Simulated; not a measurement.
# Alloy of GeC and SnC (28 of 32 Ge sites exchanged), 64 atoms

Wanted: the relaxed alloy cell and its gap (PBEsol).

Method: density functional theory, PAW datasets, plane waves.

## Step 1: The starting cell

64 atoms (28 Sn, 4 Ge, 32 C); a = 9.955 Å, b = 9.955 Å, c = 9.955 Å, α = 90.00°, β = 90.00°, γ = 90.00°. All atoms were shaken off their sites by about 0.02 Å along each axis.

The runs, in order: (2) PBEsol cell relaxation at the single k point (¼, ¼, ¼), on 1 × NVIDIA GB300 Max-Q with 8 threads of Arm Neoverse-V2.

## Step 2: PBEsol relaxation of the cell and the positions

File in.yaml:

```yaml
crystal:
  lattice:
    - [9.955379, 0.000000, 0.000000]
    - [0.000000, 9.955379, 0.000000]
    - [0.000000, 0.000000, 9.955379]
  atoms:
    - { symbol: Sn, position: [0.003700, 0.000037, 0.999160] }
    - { symbol: Sn, position: [0.999036, 0.499068, 0.999859] }
    - { symbol: Sn, position: [0.002267, 0.495008, 0.498707] }
    - { symbol: Sn, position: [0.498384, 0.999596, 0.998394] }
    - { symbol: Sn, position: [0.499807, 0.999912, 0.498208] }
    - { symbol: Sn, position: [0.497703, 0.500867, 0.001483] }
    - { symbol: Sn, position: [0.506488, 0.499307, 0.500597] }
    - { symbol: Sn, position: [0.251306, 0.251933, 0.003940] }
    - { symbol: Sn, position: [0.253103, 0.750639, 0.000540] }
    - { symbol: Sn, position: [0.248806, 0.748281, 0.502969] }
    - { symbol: Sn, position: [0.754191, 0.249070, 0.000495] }
    - { symbol: Sn, position: [0.749139, 0.247827, 0.501685] }
    - { symbol: Sn, position: [0.749245, 0.750670, 0.997292] }
    - { symbol: Sn, position: [0.749312, 0.751627, 0.501285] }
    - { symbol: Sn, position: [0.252276, 0.998633, 0.249916] }
    - { symbol: Sn, position: [0.250228, 0.498849, 0.251287] }
    - { symbol: Sn, position: [0.247231, 0.499205, 0.750522] }
    - { symbol: Sn, position: [0.754733, 0.002079, 0.245322] }
    - { symbol: Sn, position: [0.747930, 0.999038, 0.748371] }
    - { symbol: Sn, position: [0.749801, 0.501096, 0.249264] }
    - { symbol: Sn, position: [0.750278, 0.500623, 0.745478] }
    - { symbol: Sn, position: [0.999925, 0.249100, 0.248164] }
    - { symbol: Sn, position: [0.997873, 0.749442, 0.248643] }
    - { symbol: Sn, position: [0.000498, 0.749894, 0.749997] }
    - { symbol: Sn, position: [0.497499, 0.253173, 0.248682] }
    - { symbol: Sn, position: [0.506384, 0.250468, 0.748194] }
    - { symbol: Sn, position: [0.499993, 0.748634, 0.253344] }
    - { symbol: Sn, position: [0.499916, 0.749093, 0.747941] }
    - { symbol: Ge, position: [0.999652, 0.998202, 0.497836] }
    - { symbol: Ge, position: [0.249095, 0.251269, 0.498911] }
    - { symbol: Ge, position: [0.249810, 0.999915, 0.751494] }
    - { symbol: Ge, position: [0.999034, 0.248414, 0.751846] }
    - { symbol: C, position: [0.125028, 0.127848, 0.127245] }
    - { symbol: C, position: [0.126438, 0.123226, 0.627166] }
    - { symbol: C, position: [0.124930, 0.624018, 0.124244] }
    - { symbol: C, position: [0.124092, 0.622102, 0.620372] }
    - { symbol: C, position: [0.624871, 0.124079, 0.122335] }
    - { symbol: C, position: [0.626640, 0.126900, 0.626554] }
    - { symbol: C, position: [0.625216, 0.622734, 0.127532] }
    - { symbol: C, position: [0.629153, 0.625389, 0.629173] }
    - { symbol: C, position: [0.376406, 0.373266, 0.122885] }
    - { symbol: C, position: [0.374351, 0.378687, 0.625767] }
    - { symbol: C, position: [0.375725, 0.872427, 0.127422] }
    - { symbol: C, position: [0.375723, 0.872595, 0.627795] }
    - { symbol: C, position: [0.871370, 0.378695, 0.124317] }
    - { symbol: C, position: [0.873756, 0.374808, 0.626714] }
    - { symbol: C, position: [0.873718, 0.876920, 0.125398] }
    - { symbol: C, position: [0.875656, 0.874781, 0.623815] }
    - { symbol: C, position: [0.377217, 0.125283, 0.374912] }
    - { symbol: C, position: [0.378330, 0.123387, 0.873101] }
    - { symbol: C, position: [0.377544, 0.624855, 0.374048] }
    - { symbol: C, position: [0.373982, 0.629275, 0.874235] }
    - { symbol: C, position: [0.875729, 0.123465, 0.376993] }
    - { symbol: C, position: [0.877389, 0.119292, 0.876899] }
    - { symbol: C, position: [0.875605, 0.628662, 0.374171] }
    - { symbol: C, position: [0.874436, 0.624746, 0.875922] }
    - { symbol: C, position: [0.123419, 0.376902, 0.375579] }
    - { symbol: C, position: [0.125772, 0.373733, 0.876144] }
    - { symbol: C, position: [0.124500, 0.876597, 0.377249] }
    - { symbol: C, position: [0.123468, 0.878880, 0.873412] }
    - { symbol: C, position: [0.625951, 0.373553, 0.373788] }
    - { symbol: C, position: [0.623627, 0.370932, 0.873965] }
    - { symbol: C, position: [0.623594, 0.876296, 0.376208] }
    - { symbol: C, position: [0.625998, 0.873362, 0.876320] }
  symmetry: { detect: false }
kpoints:
  mp_grid: { grid: [1, 1, 1], shift: [0.25, 0.25, 0.25] }
hamiltonian:
  xc: pbesol
scf:
  occupations: { method: fermi_dirac, width: 0.01 }
relax:
  f_tol: 0.03
  max_steps: 80
  escape_saddle: false
  adjacent_minimum: "off"
  cell: { fix: [shape] }
output:
  forces: true
  eigenvalues: true
  populations: true
```

Launch:

```console
> dft run in.yaml --threads 8 --pin off --max-ram 118750MiB --runs-dir r --events-out ev --progress --plain --backend cuda --devices 0,
```

Only the run's report was kept, not its log:

| item | value |
| --- | --- |
| plane waves | 19309 |
| k points | 1 |
| bands | 352 |
| electrons | 576 |
| SCF iterations of the last step | 8 |
| free energy (eV) | -191453.9187 |
| E at zero smearing (eV) | -191453.9187 |
| Fermi energy (eV) | 11.827 |
| largest force (eV/Å) | 0.025 on atom 46 |
| pressure (GPa) | 0.02 |

Wall time 12 s (1 × NVIDIA GB300 Max-Q with 8 threads of Arm Neoverse-V2, shared host); peak host memory 1.9 GiB.

Step by step (solves on a freshly chosen basis count as rows, and their energies jump a little):

| accepted step | energy change (eV) | largest force component (eV/Å) | SCF cycles | pressure (GPa) |
| --- | --- | --- | --- | --- |
| 1 | 0.000 | 1.676 | 8 | 1.11 |
| 2 | -2.261 | 0.702 | 7 | -0.99 |
| 3 | -2.585 | 0.097 | 6 | -0.09 |
| 4 | -2.591 | 0.021 | 6 | 0.02 |
| 5 | -2.587 | 0.021 | 8 | 0.02 |

Largest shifts, less the median shift:

| atom | shift (Å) | dx | dy | dz |
| --- | --- | --- | --- | --- |
| C42 | 0.197 | -0.094 | -0.145 | -0.095 |
| C54 | 0.192 | 0.077 | 0.138 | -0.110 |
| C57 | 0.184 | 0.104 | -0.118 | 0.096 |
| C50 | 0.175 | -0.133 | -0.079 | -0.080 |
| C58 | 0.175 | -0.096 | -0.095 | -0.111 |
| C49 | 0.172 | -0.114 | 0.079 | 0.102 |
| C44 | 0.166 | -0.099 | 0.117 | 0.062 |
| C46 | 0.165 | 0.113 | -0.097 | 0.071 |

|  | before | after | change |
| --- | --- | --- | --- |
| a (Å) | 9.955 | 9.952 | -0.03 % |
| b (Å) | 9.955 | 9.952 | -0.03 % |
| c (Å) | 9.955 | 9.952 | -0.03 % |
| volume (Å³/atom) | 15.417 | 15.401 | -0.10 % |

Bonds in the relaxed cell, counted within a distance cut:

| pair | count | mean (Å) | spread (Å) | least | most |
| --- | --- | --- | --- | --- | --- |
| C–Ge | 16 | 2.032 | 0.034 | 2.009 | 2.091 |
| C–Sn | 112 | 2.173 | 0.012 | 2.148 | 2.193 |

Spacing of the frontier levels at the single k point (¼, ¼, ¼): 2.04 eV (10.803 to 12.845 eV).

## Step 3: Outcome

| level | time | top filled to lowest empty (eV) |
| --- | --- | --- |
| PBEsol, relaxation | 12 s (GPU) | 2.04 |

```
     quantity                                                                      value
   relaxation                                           5 recorded steps, 2.59 eV gained
largest shift                                                               0.20 Å (C42)
 relaxed cell  a = 9.952 Å, b = 9.952 Å, c = 9.952 Å, α = 90.00°, β = 90.00°, γ = 90.00°
   mean bonds                                                   C–Ge 2.032, C–Sn 2.173 Å
```

**What this shows.** The relaxation lowers the energy by 2.59 eV; the largest shift is 0.20 Å (C42), while the volume changes by -0.1 %. The mean lengths of the listed bonds run from C–Ge 2.03 Å to C–Sn 2.17 Å. No spin–orbit coupling is included; with elements this heavy it would shift the edges. With one k point the spacing samples only the states that fold onto it, so it can exceed the gap over the zone.
